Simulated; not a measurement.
This script for the program's Python interface starts 3 runs on Ge2H4O2, SMILES [OH][GeH]1[O][GeH2]1. What input does the engine get in each?

`ge2h4o2_methods.py`
```python
"""Ge2H4O2 at several levels of theory."""

import dft as az

geometry_ang = [
    ("O", (0.1131, 1.774, -1.0515)),
    ("Ge", (-0.4139, 0.7351, 0.2794)),
    ("O", (1.0026, -0.1285, 0.8614)),
    ("Ge", (0.3948, -1.5209, 0.0245)),
    ("H", (-0.792, 2.133, -1.4552)),
    ("H", (-1.1665, 1.3475, 1.4948)),
    ("H", (1.153, -1.8578, -1.2509)),
    ("H", (-0.1989, -2.5394, 1.0416)),
]
molecule = az.Crystal.molecule()
for symbol, xyz in geometry_ang:
    molecule = molecule.atom(symbol, xyz)

job = molecule.calculation().basis(gaussian="def2-SVP")

methods = ["mp2", "ccsd", "ccsd_t"]
reports = [job.correlation(m).run(threads=1, backend="cpu").report for m in methods]
print(f"Hartree-Fock reference {reports[0]['reference_energy_ev'] / 27.211386246:.6f} Ha")
best = reports[-1]["free_energy_ev"] - reports[-1]["reference_energy_ev"]
for method, each in zip(methods, reports):
    gained = each["free_energy_ev"] - each["reference_energy_ev"]
    print(f"{method:8s} total {each['free_energy_ev'] / 27.211386246:.6f} Ha  correlation {gained:9.4f} eV  ({100 * gained / best:.1f} % of the last)")
```

Run 1:
```yaml
crystal:
  periodic: [false, false, false]
  atoms:
    - { symbol: O, position_ang: [0.1131, 1.774, -1.0515] }
    - { symbol: Ge, position_ang: [-0.4139, 0.7351, 0.2794] }
    - { symbol: O, position_ang: [1.0026, -0.1285, 0.8614] }
    - { symbol: Ge, position_ang: [0.3948, -1.5209, 0.0245] }
    - { symbol: H, position_ang: [-0.792, 2.133, -1.4552] }
    - { symbol: H, position_ang: [-1.1665, 1.3475, 1.4948] }
    - { symbol: H, position_ang: [1.153, -1.8578, -1.2509] }
    - { symbol: H, position_ang: [-0.1989, -2.5394, 1.0416] }
basis:
  gaussian:
    orbitals: def2-SVP
correlation:
  method: mp2
```

Run 2, against run 1:
```diff
-  method: mp2
+  method: ccsd
```

Run 3, against run 1:
```diff
-  method: mp2
+  method: ccsd_t
```

```console
$ python ge2h4o2_methods.py
Hartree-Fock reference -4302.102967 Ha
mp2      total -4302.938461 Ha  correlation  -22.7350 eV  (96.2 % of the last)
ccsd     total -4302.946146 Ha  correlation  -22.9441 eV  (97.0 % of the last)
ccsd_t   total -4302.971846 Ha  correlation  -23.6434 eV  (100.0 % of the last)
```

Notes:
- Total energies depend on the basis set; only differences at equal settings carry meaning.
- The geometry is a force-field or estimated start, not a minimum of this method, and the basis set is short of its limit. A lower total doesn't mark the better method: functionals have no common bound, and MP2 and coupled cluster aren't variational.
- Inner cores stay frozen; a filled d shell under the valence of the heavier atoms is correlated with it.
- Wall time of the script: 76 s on 1 thread of Arm Neoverse V1, on a shared host, peak memory 0.59 GiB.
